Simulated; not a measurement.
# GePt3: random packings, part 2 of 2

Aim: for GePt3, see where random packings of this composition relax to.

DFT PBE, scalar-relativistic, plane waves, PAW.

## (4) The final cell at tighter settings

The input, input.yaml:

```yaml
crystal:
  lattice:
    - [6.659465, 0.896199, 1.075226]
    - [0.954121, 6.721228, -0.23285]
    - [1.147182, -0.207655, 6.23932]
  atoms:
    - { symbol: Ge, position: [0.779961311, 0.1037139851, 0.3148622967] }
    - { symbol: Ge, position: [0.4191343625, 0.9314685251, 0.0139978777] }
    - { symbol: Ge, position: [0.3869627923, 0.4585913812, 0.3029897013] }
    - { symbol: Ge, position: [0.1299017261, 0.5049742871, 0.9640941605] }
    - { symbol: Pt, position: [0.8260925664, 0.8623619396, 0.9870149387] }
    - { symbol: Pt, position: [0.5004945941, 0.7710728855, 0.3264072395] }
    - { symbol: Pt, position: [0.9634546694, 0.1047052492, 0.6627725761] }
    - { symbol: Pt, position: [0.0167944023, 0.5384028329, 0.6235593823] }
    - { symbol: Pt, position: [0.3639372737, 0.1787320893, 0.55325401] }
    - { symbol: Pt, position: [0.2719989675, 0.7825549473, 0.7614741192] }
    - { symbol: Pt, position: [0.498610039, 0.2662703245, 0.9077333231] }
    - { symbol: Pt, position: [0.1220055274, 0.2401548882, 0.2536929505] }
    - { symbol: Pt, position: [0.6663047535, 0.4467591145, 0.5476295845] }
    - { symbol: Pt, position: [0.7987538704, 0.3866185582, 0.0455911945] }
    - { symbol: Pt, position: [0.6902330761, 0.8587568095, 0.6161937423] }
    - { symbol: Pt, position: [0.1051632337, 0.7905360306, 0.2521182361] }
basis:
  ecutwfc: 420
kpoints:
  mp_grid: { grid: [6, 5, 6] }
hamiltonian:
  xc: pbe
scf:
  occupations: { method: gaussian, width: 0.1 }
  n_extra_bands: 8
output:
  forces: true
  stress: true
  eigenvalues: true
  populations: true
  dos:
    method: { smearing: { sigma: 0.1, scheme: gaussian } }
    projected: true
    de: 0.02
  write_density: true
  write_potential: true
  elf: true
  volumetric_format: npy
```

Launch:

```bash
dft run input.yaml --threads 2 --pin off --max-ram 4096MiB --backend cpu --events-out ev --progress --plain --runs-dir out
```

What it wrote (excerpt; [...] marks lines left out):

```text
Warning: RAYON_NUM_THREADS=2 ignored (pool sized by the plan → 2); use --threads N
scf.n_extra_bands = 8 over 136 filled bands (N_el = 272.0): the run solves 144 bands
[...]
Pseudopotentials: kind: paw
Pseudopotential: Ge, paw, valence charge 14, recommended cutoff 420 eV (normal), Ge.paw
Pseudopotential: Pt, paw, valence charge 18, recommended cutoff 420 eV (normal), Pt.paw
Functional definition: PBE
[...]
Crystal: 16 atoms, lattice volume = 264.871 Å³
[...]
--- Löwdin populations: 16 sites ---
  site symbol       q [e]
     0     Ge     14.2199
     1     Ge     14.1885
     2     Ge     14.1628
     3     Ge     14.1930
     4     Pt     17.7844
     5     Pt     17.7957
     6     Pt     17.9126
     7     Pt     17.8285
     8     Pt     17.8239
     9     Pt     17.8172
    10     Pt     17.7653
    11     Pt     17.7414
    12     Pt     17.8534
    13     Pt     17.7885
    14     Pt     17.8134
    15     Pt     17.7461
  spilling = 0.005755 (of n_electrons = 272.000000)
```

It took 3.8 min on 2 threads of Intel Xeon Platinum 8259CL at 2.50GHz (Skylake/Cascade Lake), shared host; peak memory 2.6 GiB.

By site:

| atom | Löwdin electrons |
| --- | --- |
| Ge1 | 14.22 |
| Ge2 | 14.19 |
| Ge3 | 14.16 |
| Ge4 | 14.19 |
| Pt5 | 17.78 |
| Pt6 | 17.80 |
| Pt7 | 17.91 |
| Pt8 | 17.83 |
| Pt9 | 17.82 |
| Pt10 | 17.82 |
| Pt11 | 17.77 |
| Pt12 | 17.74 |
| Pt13 | 17.85 |
| Pt14 | 17.79 |
| Pt15 | 17.81 |
| Pt16 | 17.75 |

The Löwdin counts miss 1.57 of the 272 electrons, which the atomic orbitals do not span, so they are no charges.

States per atom in windows of 1 eV from the Fermi level (dos.tsv, pdos.tsv; Gaussians of 0.1 eV), as far up as the solved bands hold all states:

| from | to | total | Pt 5d | Ge 4p | Pt 6s | Ge 4s | Pt 5p |
| --- | --- | --- | --- | --- | --- | --- | --- |
| -8 | -7 | 0.103 | 0.025 | 0.027 | 0.044 | 0.004 | 0.001 |
| -7 | -6 | 0.449 | 0.186 | 0.122 | 0.121 | 0.012 | 0.003 |
| -6 | -5 | 0.889 | 0.632 | 0.143 | 0.099 | 0.007 | 0.003 |
| -5 | -4 | 1.428 | 1.229 | 0.112 | 0.065 | 0.007 | 0.004 |
| -4 | -3 | 1.381 | 1.232 | 0.072 | 0.047 | 0.008 | 0.003 |
| -3 | -2 | 1.402 | 1.270 | 0.059 | 0.041 | 0.010 | 0.002 |
| -2 | -1 | 1.385 | 1.260 | 0.046 | 0.042 | 0.013 | 0.002 |
| -1 | 0 | 0.932 | 0.802 | 0.047 | 0.042 | 0.020 | 0.001 |
| 0 | 1 | 0.445 | 0.278 | 0.074 | 0.045 | 0.025 | 0.001 |

The projections are the largest ones alone and need not add up to the total; deeper states lie under the table's range.

Density in a lattice plane of the grid's cell (edges 6.79 and 6.35 Å, at 0.122 of the third edge), which holds Ge and Pt.

Values in e/Å³, 12 rows by 12 columns:
```
 0.10  0.05  0.05  0.08  0.21  1.44 18.09  2.15  0.37  0.39  0.51  0.28
 0.17  0.09  0.07  0.08  0.15  0.37  0.68  0.44  0.33  0.71  1.15  0.49
 0.27  0.25  0.18  0.14  0.16  0.30  0.51  0.37  0.28  0.53  0.81  0.43
 0.50  0.67  0.39  0.23  0.25  0.69  2.04  1.09  0.31  0.22  0.26  0.29
 0.59  0.85  0.43  0.24  0.30  1.28  4.30  2.06  0.33  0.12  0.12  0.22
 0.30  0.40  0.29  0.23  0.26  0.70  1.82  0.87  0.25  0.13  0.13  0.17
 0.17  0.24  0.47  0.76  0.46  0.33  0.38  0.30  0.29  0.50  0.49  0.23
 0.19  0.38  3.14  6.65  2.39  0.33  0.17  0.22  0.87  4.69  4.44  0.70
 0.24  0.65  6.94 11.51  4.69  0.41  0.14  0.25  2.17 10.13  9.41  1.46
 0.20  0.42  3.15  5.69  1.78  0.34  0.21  0.31  1.22  5.62  4.73  0.70
 0.11  0.16  0.42  0.59  0.41  0.48  1.08  0.62  0.47  0.71  0.57  0.22
 0.08  0.06  0.09  0.14  0.27  1.67 29.62  3.55  0.38  0.27  0.24  0.15
```
Columns run along the first of these edges and rows up along the second, over one cell in 12 and 12 even steps from the bottom left corner. Atoms in the plane (fractional): Ge at (0.50, 0.96), Pt at (0.24, 0.25), Pt at (0.79, 0.25).

ELF in the same plane.

Ten even steps from ' ' (0.01) to '@' (0.68):
```
..        ....--====--      ::==++==----------::
::..        ..::--====::..::==++++==--======----
::::............--==++++++++++++==--==++++==----
------::::::....::--++****++++==----========----
----==------::::----====++====----------====----
--======------------==++****++==----::::--------
========------------++##%%%%**==--::::..::::----
========------------++##%%##**==--::......::::--
--------------------==++****==----::::::::::::--
::--------------------======----------------::::
::::----==++****==----------------==++**++==--::
::::--++##@@@@@@##==----::::----==##%%@@%%**==::
::--==##@@@@@@@@%%++==::::::--==**@@@@@@@@%%++--
::--==##@@@@@@@@%%**==--::::====**@@@@@@@@%%**--
::----++##@@@@%%**++========++++++##@@@@%%**==--
::::--==++**++====++++++==++++**++==++**++==--::
....::----------++++++--::--==++++==--------::::
..    ..::::::--++++--      ::==++==--------::..
```
Columns run along the first of these edges and rows up along the second, over one cell in 24 and 18 even steps from the bottom left corner. Atoms in the plane (fractional): Ge at (0.50, 0.96), Pt at (0.24, 0.25), Pt at (0.79, 0.25).

Both are smooth fields of the valence electrons: close to the nuclei they are not physical.

Maxima of ELF outside the ion cores: 0.49 on the Ge–Pt line, 1.1 Å from Ge.

In this step's main run the largest force is 0.32 eV/Å and the pressure -0.1 GPa.

Local order, counting as bonded all pairs within 1.2 times the summed covalent radii:

| atom → neighbour | mean count | mean length (Å) | spread (Å) |
| --- | --- | --- | --- |
| Ge → Pt | 7.75 | 2.60 | 0.13 |
| Pt → Ge | 2.58 | 2.60 | 0.13 |
| Pt → Pt | 7.83 | 2.88 | 0.12 |

Coordination numbers: Ge 7-fold × 1, 8-fold × 3; Pt 9-fold × 2, 10-fold × 3, 11-fold × 7.

- formation energy from the elements (eV/atom): -0.202
- volume (Å³/atom): 16.55
- gap on the mesh (eV): 0.00

## (5) Outcome

What follows sums up all 2 parts.

```
                                                                                        quantity                                                                                             value
atoms packed at random at 1.16 times the crystal's volume (not at rest: largest force 0.32 eV/Å)  formation energy from the elements -0.202 eV/atom; volume 16.55 Å³/atom; gap on the mesh 0.00 eV
```

Against the elements the formation energy is -0.20 eV/atom, so even this disordered form lies below the separate elements. In the last cell 7 of 12 Pt atoms have 11 neighbours. One draw a cell, in a box small enough for each atom to feel its images: these are samples, not averages. These runs have no spin-orbit coupling; with Pt it would split and shift bands.
